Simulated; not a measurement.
# K2Rb: a trial structure relaxed

Aim: relax K2Rb from this start, cubic Laves (C15) type (Fd-3m, No. 227), and see where it ends.

Program: an electronic-structure code. Level of theory: DFT PBE, scalar-relativistic, plane waves, PAW. These are calculated values, not measurements.

## (1) The starting structure

It takes space group Fd-3m (No. 227, cubic). Conventional cell: a = 9.735 Å, b = 9.735 Å, c = 9.735 Å, α = 90.00°, β = 90.00°, γ = 90.00°. Around K (site symmetry -3m) lie 6 K at 3.44 Å. Rb (site symmetry -43m) has 12 K at 4.04 Å and 4 Rb at 4.22 Å as nearest neighbours.

Structure file:

```
CELL_PARAMETERS angstrom
0.00000 4.86755 4.86755
4.86755 0.00000 4.86755
4.86755 4.86755 0.00000
ATOMIC_POSITIONS crystal
K 0.62500 0.62500 0.62500
K 0.12500 0.62500 0.62500
K 0.62500 0.62500 0.12500
K 0.62500 0.12500 0.62500
Rb 0.00000 0.00000 0.00000
Rb 0.25000 0.25000 0.25000
```

## (2) A first look at the start

Input file input.yaml:

```yaml
crystal:
  lattice:
    - [0.0, 4.8675469996, 4.8675469996]
    - [4.8675469996, 0.0, 4.8675469996]
    - [4.8675469996, 4.8675469996, 0.0]
  atoms:
    - { symbol: K, position: [0.625, 0.625, 0.625] }
    - { symbol: K, position: [0.125, 0.625, 0.625] }
    - { symbol: K, position: [0.625, 0.625, 0.125] }
    - { symbol: K, position: [0.625, 0.125, 0.625] }
    - { symbol: Rb, position: [0.0, 0.0, 0.0] }
    - { symbol: Rb, position: [0.25, 0.25, 0.25] }
basis:
  ecutwfc: 420
kpoints:
  mp_grid: { grid: [4, 4, 4] }
hamiltonian:
  xc: pbe
scf:
  occupations: { method: gaussian, width: 0.1 }
  lower_state_search: "off"
output:
  forces: true
  stress: true
  eigenvalues: true
```

Command:

```sh
$ dft run input.yaml --threads 1 --pin off --max-ram 2560MiB --backend cpu --events-out ev --progress --plain --runs-dir out
```

Standard output, shortened:

```text
[...]
SCF converged after 7 iterations
Free energy (F): -12681.612731 eV
[...]
E sigma→0 (E₀):  -12681.599567 eV
Entropy (-TS):   -0.026327 eV (-4.388 meV/atom)
Fermi energy:    6.298673 eV
[...]
--- Forces (eV/Å), atoms counted from 1 ---
  atom   1  K      0.00000000    -0.00000000     0.00000000
  atom   2  K      0.00000000    -0.00000000    -0.00000000
  atom   3  K      0.00000000    -0.00000000    -0.00000000
  atom   4  K      0.00000000     0.00000000     0.00000000
  atom   5  Rb    -0.00000000     0.00000000     0.00000000
  atom   6  Rb     0.00000000    -0.00000000     0.00000000
[...]
--- Stress (GPa, compression-positive) ---
        9.125290       0.000000       0.000000
       -0.000000       9.125290       0.000000
        0.000000      -0.000000       9.125290
  P = ⅓ Tr σ = 9.1253 GPa (91.253 kbar)
--- Band table (eV; the first three rows and the last of 8) ---
[...]
```

Wall time 5.7 s (1 thread of Intel Xeon Platinum 8259CL at 2.50GHz (Skylake/Cascade Lake), shared host); peak memory 0.49 GiB.

Read-out: pressure 9.1 GPa, largest force 0.00 eV/Å, gap on this mesh none (metal). Stress or forces are large, so a loose relaxation on a coarse mesh comes first.

## (3) A loose first relaxation

Edit input.yaml of step 2 so:

```diff
@@ -25 +25,6 @@
   eigenvalues: true
+relax:
+  adjacent_minimum: "off"
+  f_tol: 0.04
+  max_steps: 70
+  cell: { stress_tol: 0.4 }
```

Command:

```sh
$ dft run input.yaml --threads 1 --pin off --max-ram 2560MiB --backend cpu --events-out ev --progress --plain --runs-dir out
```

Standard output:

```text
Warning: RAYON_NUM_THREADS=1 ignored (pool sized by the plan → 1); use --threads N
Engine: dft, x86_64-unknown-linux-gnu
Pseudopotentials: kind: paw
Pseudopotential: K, paw, valence charge 9, recommended cutoff 420 eV (normal), K.paw
Pseudopotential: Rb, paw, valence charge 9, recommended cutoff 420 eV (normal), Rb.paw
Functional definition: PBE
  parameter kappa = 0.804
  parameter beta = 0.06672455060314922
  exchange = pbe_x(kappa = kappa, mu = beta*pi^2/3)
  correlation = pbe_c(beta = beta)
Crystal: 6 atoms, lattice volume = 230.654 Å³
Basis set: ecut = 420 eV, 4573 PW (Γ), exchange–correlation on 96×96×96 points (8 copies of the dense FFT grid, shifted against one another)
Bands: 33, of which v1, the nominal top of the filled ones, is band 27 counted from 1 (26 counted from 0)
Symmetry: 48 space group operations
Space group: Fd-3m (ITA 227), of the structure as read, at distance tolerance 6.1e-5 Å
k-points: 8 of 64
Non-local potential: K, projectors of the file, l = 0: 3, l = 1: 2, l = 2: 2
Non-local potential: Rb, projectors of the file, l = 0: 3, l = 1: 2, l = 2: 2
PAW form: soft (Blöchl's): semilocal exchange-correlation on the pseudo side does not see the compensation charge
PAW one-centre angular grid: K, 110 points (default); XC on 64 Gauss nodes
PAW one-centre angular grid: Rb, 110 points (default); XC on 64 Gauss nodes
Initial density: superposition of atomic densities (neutral atoms: chi_scale 0, normalization atom), corrected by the library's trained network
Initial wavefunctions: pseudopotential atomic-orbital guess
Functional: x = pbe(κ = 0.804, μ = 0.2195149727645171), c = pbe(β = 0.06672455060314922)
SCF iter   1: F=—  HF=-12681.616440 eV  |F-HF|=—  |Δ(HF+E_count)|=         —  Δρ=1.07e-3  dr2=5.56e-3  ethr=1.77e-3  ⟨swp⟩=7.5  Hψ=1148  notcnv=0
preconditioner: auto → Kerker (q_TF=auto, 2.142 Å⁻¹)  [metal: Δε(μ)=0.083 eV  Ē_g=2.110 eV  σ=0.100 eV  W_gap=0.39  n_scr=50 (ndim 8)  ℏωp=6.0 eV  f_vac=0.000  D(μ)=5.36/eV (n_scr^D=26)]
SCF iter   2: F=—  HF=-12681.613025 eV  |F-HF|=—  |Δ(HF+E_count)|=   3.42e-3  Δρ=8.65e-4  dr2=4.86e-3  ethr=1.03e-5  ⟨swp⟩=2.0  Hψ=472  notcnv=0
SCF iter   3: F=—  HF=-12681.613077 eV  |F-HF|=—  |Δ(HF+E_count)|=   5.25e-5  Δρ=3.35e-4  dr2=1.04e-3  ethr=9.01e-6  ⟨swp⟩=1.6  Hψ=269  notcnv=0
SCF iter   4: F=—  HF=-12681.612915 eV  |F-HF|=—  |Δ(HF+E_count)|=   1.63e-4  Δρ=9.89e-5  dr2=1.04e-4  ethr=1.92e-6  ⟨swp⟩=1.8  Hψ=277  notcnv=0
SCF iter   5: F=—  HF=-12681.612893 eV  |F-HF|=—  |Δ(HF+E_count)|=   2.18e-5  Δρ=4.36e-5  dr2=1.48e-5  ethr=1.92e-7  ⟨swp⟩=2.0  Hψ=284  notcnv=0
SCF iter   6: F=—  HF=-12681.612731 eV  |F-HF|=—  |Δ(HF+E_count)|=   1.62e-4  Δρ=1.41e-5  dr2=6.86e-7  ethr=2.75e-8  ⟨swp⟩=2.0  Hψ=285  notcnv=0
SCF iter   7: F=-12681.612731 eV  HF=-12681.612731 eV  |F-HF|=5.91e-9  |Δ(HF+E_count)|=   1.75e-8  Δρ=4.17e-6  dr2=6.74e-8  ethr=1.85e-10  ⟨swp⟩=7.4  Hψ=1364  notcnv=0
SCF 1 converged in 7 iterations: F = -12681.612731 eV  dr2 = 6.74e-8
relax step   1: F+E_penalty+E_count = -12681.61273058 eV  Δ(F+E_penalty+E_count) = +0.000e0 eV  max|allowed force component| = 1.002e-17 eV/Å  Δτ_max = 0.0000 Å  P = +9.125 GPa  Ω = 230.654 Å³  (7 SCF iters, dr2 threshold 1.00e-7 eV, accepted)
Crystal: 6 atoms, lattice volume = 266.058 Å³
Basis set: ecut = 420 eV, 5161 PW (Γ), exchange–correlation on 96×96×96 points (8 copies of the dense FFT grid, shifted against one another)
Initial density: handed on by an earlier stage of this run
Initial wavefunctions: those handed on with the density
iter 1 solved again at ethr=3.19e-5 eV; its pass at ethr=3.10e-3 eV (dr2=1.72e-2 eV) is discarded
SCF iter   1: F=—  HF=-12683.236470 eV  |F-HF|=—  |Δ(HF+E_count)|=         —  Δρ=1.62e-3  dr2=1.83e-2  ethr=3.19e-5  ⟨swp⟩=1.9  Hψ=1283  notcnv=0
preconditioner: auto → Kerker (q_TF=auto, 2.092 Å⁻¹)  [metal: Δε(μ)=0.070 eV  Ē_g=2.113 eV  σ=0.100 eV  W_gap=0.35  n_scr=50 (ndim 8)  ℏωp=5.6 eV  f_vac=0.000  D(μ)=5.67/eV (n_scr^D=26)]
SCF iter   2: F=—  HF=-12683.232981 eV  |F-HF|=—  |Δ(HF+E_count)|=   3.49e-3  Δρ=1.09e-3  dr2=8.70e-3  ethr=3.19e-5  ⟨swp⟩=1.0  Hψ=264  notcnv=0
SCF iter   3: F=—  HF=-12683.231031 eV  |F-HF|=—  |Δ(HF+E_count)|=   1.95e-3  Δρ=3.19e-4  dr2=3.71e-4  ethr=1.61e-5  ⟨swp⟩=2.9  Hψ=463  notcnv=0
SCF iter   4: F=—  HF=-12683.230921 eV  |F-HF|=—  |Δ(HF+E_count)|=   1.11e-4  Δρ=6.04e-5  dr2=3.22e-5  ethr=6.87e-7  ⟨swp⟩=2.2  Hψ=327  notcnv=0
SCF iter   5: F=—  HF=-12683.230918 eV  |F-HF|=—  |Δ(HF+E_count)|=   2.57e-6  Δρ=2.33e-5  dr2=6.25e-6  ethr=5.96e-8  ⟨swp⟩=2.8  Hψ=395  notcnv=0
SCF iter   6: F=-12683.230916 eV  HF=-12683.230916 eV  |F-HF|=1.41e-7  |Δ(HF+E_count)|=   2.09e-6  Δρ=8.33e-6  dr2=5.16e-7  ethr=1.11e-9  ⟨swp⟩=6.4  Hψ=1355  notcnv=0
SCF 2 converged in 6 iterations: F = -12683.230916 eV  dr2 = 5.16e-7
relax step   2: F+E_penalty+E_count = -12683.23091583 eV  Δ(F+E_penalty+E_count) = -1.618e0 eV  max|allowed force component| = 4.048e-18 eV/Å  Δτ_max = 0.0000 Å  P = +5.789 GPa  Ω = 266.058 Å³  energy of the carried Pulay correction = -5.982e-4 eV  (6 SCF iters, dr2 threshold 6.00e-7 eV, accepted)
Crystal: 6 atoms, lattice volume = 304.912 Å³
Basis set: ecut = 420 eV, 5961 PW (Γ), exchange–correlation on 96×96×96 points (8 copies of the dense FFT grid, shifted against one another)
iter 1 solved again at ethr=2.17e-5 eV; its pass at ethr=3.10e-3 eV (dr2=1.17e-2 eV) is discarded
SCF iter   1: F=—  HF=-12684.341241 eV  |F-HF|=—  |Δ(HF+E_count)|=         —  Δρ=1.19e-3  dr2=1.20e-2  ethr=2.17e-5  ⟨swp⟩=1.9  Hψ=1353  notcnv=0
preconditioner: auto → Kerker (q_TF=auto, 2.045 Å⁻¹)  [metal: Δε(μ)=0.067 eV  Ē_g=2.072 eV  σ=0.100 eV  W_gap=0.35  n_scr=58 (ndim 8)  ℏωp=5.2 eV  f_vac=0.000  D(μ)=5.89/eV (n_scr^D=26)]
SCF iter   2: F=—  HF=-12684.338897 eV  |F-HF|=—  |Δ(HF+E_count)|=   2.34e-3  Δρ=8.09e-4  dr2=5.77e-3  ethr=2.17e-5  ⟨swp⟩=1.0  Hψ=264  notcnv=0
SCF iter   3: F=—  HF=-12684.337426 eV  |F-HF|=—  |Δ(HF+E_count)|=   1.47e-3  Δρ=2.28e-4  dr2=2.62e-4  ethr=1.07e-5  ⟨swp⟩=2.9  Hψ=461  notcnv=0
SCF iter   4: F=—  HF=-12684.337311 eV  |F-HF|=—  |Δ(HF+E_count)|=   1.15e-4  Δρ=4.28e-5  dr2=1.85e-5  ethr=4.84e-7  ⟨swp⟩=1.9  Hψ=284  notcnv=0
SCF iter   5: F=—  HF=-12684.337311 eV  |F-HF|=—  |Δ(HF+E_count)|=   9.11e-8  Δρ=1.68e-5  dr2=4.02e-6  ethr=3.43e-8  ⟨swp⟩=2.0  Hψ=290  notcnv=0
SCF iter   6: F=-12684.337309 eV  HF=-12684.337310 eV  |F-HF|=1.64e-7  |Δ(HF+E_count)|=   1.23e-6  Δρ=6.44e-6  dr2=4.40e-7  ethr=1.11e-9  ⟨swp⟩=6.1  Hψ=1298  notcnv=0
SCF 3 converged in 6 iterations: F = -12684.337309 eV  dr2 = 4.40e-7
relax step   3: F+E_penalty+E_count = -12684.33730935 eV  Δ(F+E_penalty+E_count) = -1.106e0 eV  max|allowed force component| = 2.747e-18 eV/Å  Δτ_max = 0.0000 Å  P = +3.520 GPa  Ω = 304.912 Å³  energy of the carried Pulay correction = -1.164e-3 eV  (6 SCF iters, dr2 threshold 6.00e-7 eV, accepted)
[... 11 lines left out ...]
relax step   4: F+E_penalty+E_count = -12685.04705389 eV  Δ(F+E_penalty+E_count) = -7.097e-1 eV  max|allowed force component| = 2.891e-18 eV/Å  Δτ_max = 0.0000 Å  P = +1.953 GPa  Ω = 347.375 Å³  energy of the carried Pulay correction = -1.698e-3 eV  (6 SCF iters, dr2 threshold 6.00e-7 eV, accepted)
[... 11 lines left out ...]
relax step   5: F+E_penalty+E_count = -12685.42765740 eV  Δ(F+E_penalty+E_count) = -3.806e-1 eV  max|allowed force component| = 5.060e-18 eV/Å  Δτ_max = 0.0000 Å  P = +0.814 GPa  Ω = 392.474 Å³  energy of the carried Pulay correction = -2.188e-3 eV  (6 SCF iters, dr2 threshold 6.00e-7 eV, accepted)
[... 10 lines left out ...]
relax step   6: F+E_penalty+E_count = -12685.52793416 eV  Δ(F+E_penalty+E_count) = -1.003e-1 eV  max|allowed force component| = 1.041e-17 eV/Å  Δτ_max = 0.0000 Å  P = +0.012 GPa  Ω = 432.506 Å³  energy of the carried Pulay correction = -2.569e-3 eV  (5 SCF iters, dr2 threshold 6.00e-7 eV, accepted)
[... 12 lines left out ...]
relax step   7: F+E_penalty+E_count = -12685.67987787 eV  Δ(F+E_penalty+E_count) = -1.519e-1 eV  max|allowed force component| = 5.204e-18 eV/Å  Δτ_max = 0.0000 Å  P = +0.511 GPa  Ω = 432.506 Å³  stress off target by 5.11e-1 GPa  SCF on the basis re-selected at this cell (its energy is not comparable with the rows above)  (7 SCF iters)
[... 11 lines left out ...]
relax step   8: F+E_penalty+E_count = -12685.74520946 eV  Δ(F+E_penalty+E_count) = -6.533e-2 eV  max|allowed force component| = 3.469e-18 eV/Å  Δτ_max = 0.0000 Å  P = +0.231 GPa  Ω = 461.263 Å³  energy of the carried Pulay correction = -1.140e-4 eV  (5 SCF iters, dr2 threshold 6.00e-7 eV, accepted)
[... 12 lines left out ...]
relax step   9: F+E_penalty+E_count = -12685.76628216 eV  Δ(F+E_penalty+E_count) = -2.107e-2 eV  max|allowed force component| = 4.867e-18 eV/Å  Δτ_max = 0.0000 Å  P = +0.032 GPa  Ω = 487.998 Å³  energy of the carried Pulay correction = -2.806e-4 eV  (7 SCF iters, accepted)
iter 1 solved again at ethr=2.73e-7 eV; its pass at ethr=3.10e-3 eV (dr2=1.47e-4 eV) is discarded
SCF iter   1: F=—  HF=-12685.766780 eV  |F-HF|=—  |Δ(HF+E_count)|=         —  Δρ=1.58e-5  dr2=1.04e-7  ethr=2.73e-7  ⟨swp⟩=4.4  Hψ=1941  notcnv=0
eigensolver tolerance schedule: the retry pair's looser diagonalisation over-reported the residual by 1410.19 of it (diagonalisation noise at 0.14 of the residual, at the tolerance the schedule requests for it); recorded, not acted on — ethr = c·dr2/N_el stays at c = 1.0e-1
preconditioner: auto → Kerker (q_TF=auto, 1.890 Å⁻¹)  [metal: Δε(μ)=0.067 eV  Ē_g=1.776 eV  σ=0.100 eV  W_gap=0.34  n_scr=58 (ndim 8)  ℏωp=4.1 eV  f_vac=0.000  D(μ)=7.15/eV (n_scr^D=26)]
SCF iter   2: F=—  HF=-12685.766442 eV  |F-HF|=—  |Δ(HF+E_count)|=   3.38e-4  Δρ=8.20e-6  dr2=2.81e-8  ethr=1.94e-10  ⟨swp⟩=2.9  Hψ=548  notcnv=0
SCF iter   3: F=-12685.766445 eV  HF=-12685.766445 eV  |F-HF|=1.37e-9  |Δ(HF+E_count)|=   2.50e-6  Δρ=4.65e-7  dr2=3.17e-9  ethr=7.11e-12  ⟨swp⟩=6.4  Hψ=1298  notcnv=0
SCF 10 converged in 3 iterations: F = -12685.766445 eV  dr2 = 3.17e-9
relax step  10: F+E_penalty+E_count = -12685.76644451 eV  Δ(F+E_penalty+E_count) = -1.624e-4 eV  max|allowed force component| = 1.012e-18 eV/Å  Δτ_max = 0.0000 Å  P = +0.032 GPa  Ω = 487.998 Å³  stress off target by 3.15e-2 GPa  SCF on the basis re-selected at this cell (its energy is not comparable with the rows above)  (3 SCF iters)
basis re-selected at this cell: Δ(F+E_penalty+E_count) = -1.624e-4 eV, ΔP = -0.000 GPa vs the last step (what re-selecting the basis moved, of the pressure what is left beyond the Pulay correction that the steps carried, after the strain that the cell walked since its last selection, with what the two solves' SCF thresholds leave and, on support functions, any second-order correction that the steps lacked; it is no measure of the basis error at this ecutwfc). This SCF's stress stands 3.15e-2 GPa from its target on what of the cell is left free (relax.cell.stress_tol is 4.00e-1 GPa) and its largest allowed force component is 1.01e-18 eV/Å (relax.f_tol is 4.00e-2 eV/Å): within both
SCF converged after 3 iterations
Free energy (F): -12685.766445 eV
Harris-Foulkes:  -12685.766445 eV  (|F-HF|=1.37e-9)
Internal energy: -12685.730674 eV  (E = F + TS)
E sigma→0 (E₀):  -12685.748559 eV
Entropy (-TS):   -0.035770 eV (-5.962 meV/atom)
Fermi energy:    1.824649 eV
--- Per-component energies (eV) ---
  E_band       = -814.180802
  E_kinetic    = 1390.346616
  E_local      = -4529.979869  (includes V_loc(G=0)·N_el)
  E_nonlocal   = 398.891724
  E_hartree    = 1519.296532
  E_xc         = -793.502367
  E_vxc        = -922.427530  (∫ρ·V_xc dr)
  E_paw        = -8363.474566  (= ΣΔE_a)
  E_vpaw       = -189.603436  (= ΣTr[D̂ρ^β])
  E_aug_tail   = -0.000015  (compensation charges beyond the density's cutoff)
  E_ewald      = -2307.308730
  E_smearing   = -0.035770  (= −TS)
  E_closure    = -0.000000  (closes the sum)
  Σ components = -12685.766445   (vs F -12685.766445, Δ=0.00e0)
--- Forces (eV/Å), atoms counted from 1 ---
  atom   1  K      0.00000000    -0.00000000     0.00000000
  atom   2  K     -0.00000000    -0.00000000    -0.00000000
  atom   3  K      0.00000000    -0.00000000    -0.00000000
  atom   4  K      0.00000000    -0.00000000     0.00000000
  atom   5  Rb     0.00000000     0.00000000     0.00000000
  atom   6  Rb     0.00000000    -0.00000000     0.00000000
  max |Σ_I F_I| component: 1.16e-18 eV/Å
--- Stress (GPa, compression-positive) ---
        0.031530       0.000000       0.000000
        0.000000       0.031530       0.000000
        0.000000       0.000000       0.031530
  P = ⅓ Tr σ = 0.0315 GPa (0.315 kbar)
--- Band table (eV; the first three rows and the last of 8) ---
  k-point 0: bands = ["-30.4370", "-30.4311", "-30.4311", "-30.4311", "-27.0896", "-27.0887", "-13.9874", "-13.9451", "-13.9451", "-13.9451", "-13.9328", "-13.9328", "-13.8972", "-13.8972", "-13.8972", "-13.8795", "-13.8795", "-13.8795", "-11.1767", "-11.1767", "-11.1767", "-11.1639", "-11.1639", "-11.1639", "-0.3322", "2.4544", "2.4938", "2.4938", "2.4938", "2.6323", "2.6323", "2.6323", "2.6490"]
  k-point 1: bands = ["-30.4364", "-30.4317", "-30.4311", "-30.4311", "-27.0895", "-27.0888", "-13.9784", "-13.9415", "-13.9415", "-13.9414", "-13.9298", "-13.9298", "-13.9024", "-13.9024", "-13.8972", "-13.8924", "-13.8809", "-13.8809", "-11.1773", "-11.1773", "-11.1763", "-11.1645", "-11.1633", "-11.1633", "-0.1209", "1.4291", "2.2675", "2.2929", "2.2929", "2.7302", "2.7302", "2.7792", "3.0507"]
  k-point 2: bands = ["-30.4355", "-30.4326", "-30.4311", "-30.4311", "-27.0894", "-27.0889", "-13.9692", "-13.9392", "-13.9392", "-13.9254", "-13.9185", "-13.9185", "-13.9181", "-13.9149", "-13.9149", "-13.8972", "-13.8820", "-13.8820", "-11.1778", "-11.1778", "-11.1760", "-11.1649", "-11.1628", "-11.1628", "0.4191", "0.5677", "2.2129", "2.2129", "2.3222", "2.3888", "2.5643", "2.5643", "3.5412"]
  k-point 7: bands = ["-30.4340", "-30.4340", "-30.4311", "-30.4311", "-27.0891", "-27.0891", "-13.9479", "-13.9479", "-13.9329", "-13.9329", "-13.9188", "-13.9188", "-13.9181", "-13.9181", "-13.9040", "-13.9040", "-13.8880", "-13.8880", "-11.1790", "-11.1790", "-11.1704", "-11.1704", "-11.1617", "-11.1617", "0.8968", "0.8968", "1.1227", "1.1227", "2.7371", "2.7371", "2.7898", "2.7898", "3.7735"]
--- Relaxed structure (8 steps of the walk, 8 accepted, 2 SCFs on fresh bases) ---
  F+E_penalty+E_count = -12685.76644451 eV   max|allowed force component| = 1.012e-18 eV/Å   (the final SCF, on the basis selected at the relaxed cell)
  cell:  # Å, volume = 487.9977 Å³
    - [-3.3374686815466125e-33, 6.248789943143775, 6.248789943143774]
    - [6.248789943143775, -2.5031015111599584e-33, 6.248789943143774]
    - [6.248789943143775, 6.248789943143775, 1.4044119165668471e-33]
  atoms:
    - { symbol: K, position: [0.625, 0.625, 0.625] }
    - { symbol: K, position: [0.12499999999999994, 0.625, 0.625] }
    - { symbol: K, position: [0.625, 0.625, 0.125] }
    - { symbol: K, position: [0.625, 0.12499999999999994, 0.625] }
    - { symbol: Rb, position: [-3.7628988194372483e-34, 3.2115865254502994e-35, 1.9679252760326627e-34] }
    - { symbol: Rb, position: [0.24999999999999994, 0.24999999999999994, 0.25000000000000006] }
```

It took 75 s on 1 thread of Intel Xeon Platinum 8259CL at 2.50GHz (Skylake/Cascade Lake), shared host; peak memory 0.63 GiB.

The steps of the relaxation:

| step | E - E(step 1) (eV/cell) | largest force component (eV/Å) | pressure (GPa) | volume (Å³) |
| --- | --- | --- | --- | --- |
| 1 | 0.0000 | 0.0000 | 9.13 | 230.65 |
| 2 | -1.6182 | 0.0000 | 5.79 | 266.06 |
| 3 | -2.7246 | 0.0000 | 3.52 | 304.91 |
| 4 | -3.4343 | 0.0000 | 1.95 | 347.38 |
| 5 | -3.8149 | 0.0000 | 0.81 | 392.47 |
| 6 | -3.9152 | 0.0000 | 0.01 | 432.51 |
| 7 | -4.0671 | 0.0000 | 0.51 | 432.51 |
| 8 | -4.1325 | 0.0000 | 0.23 | 461.26 |
| 9 | -4.1536 | 0.0000 | 0.03 | 488.00 |
| 10 | -4.1537 | 0.0000 | 0.03 | 488.00 |

Step 1 is the start. Steps 7, 10 each repeat the geometry before them on a plane-wave basis chosen anew, so the energy can jump there without any move.

Lengths and angles in the start's conventional setting:

|  | before | after | change |
| --- | --- | --- | --- |
| a (Å) | 9.735 | 12.498 | +28.4 % |
| b (Å) | 9.735 | 12.498 | +28.4 % |
| c (Å) | 9.735 | 12.498 | +28.4 % |
| volume (Å³/atom) | 38.44 | 81.33 | +111.6 % |
| shortest distance (Å) | 3.442 | 4.419 | +28.4 % |
| space group (0.01 Å) | Fd-3m | Fd-3m | same |

The run keeps the 48 symmetry operations of the start, so it could not have lowered the symmetry.

(Part 1 of 2 ends here.)
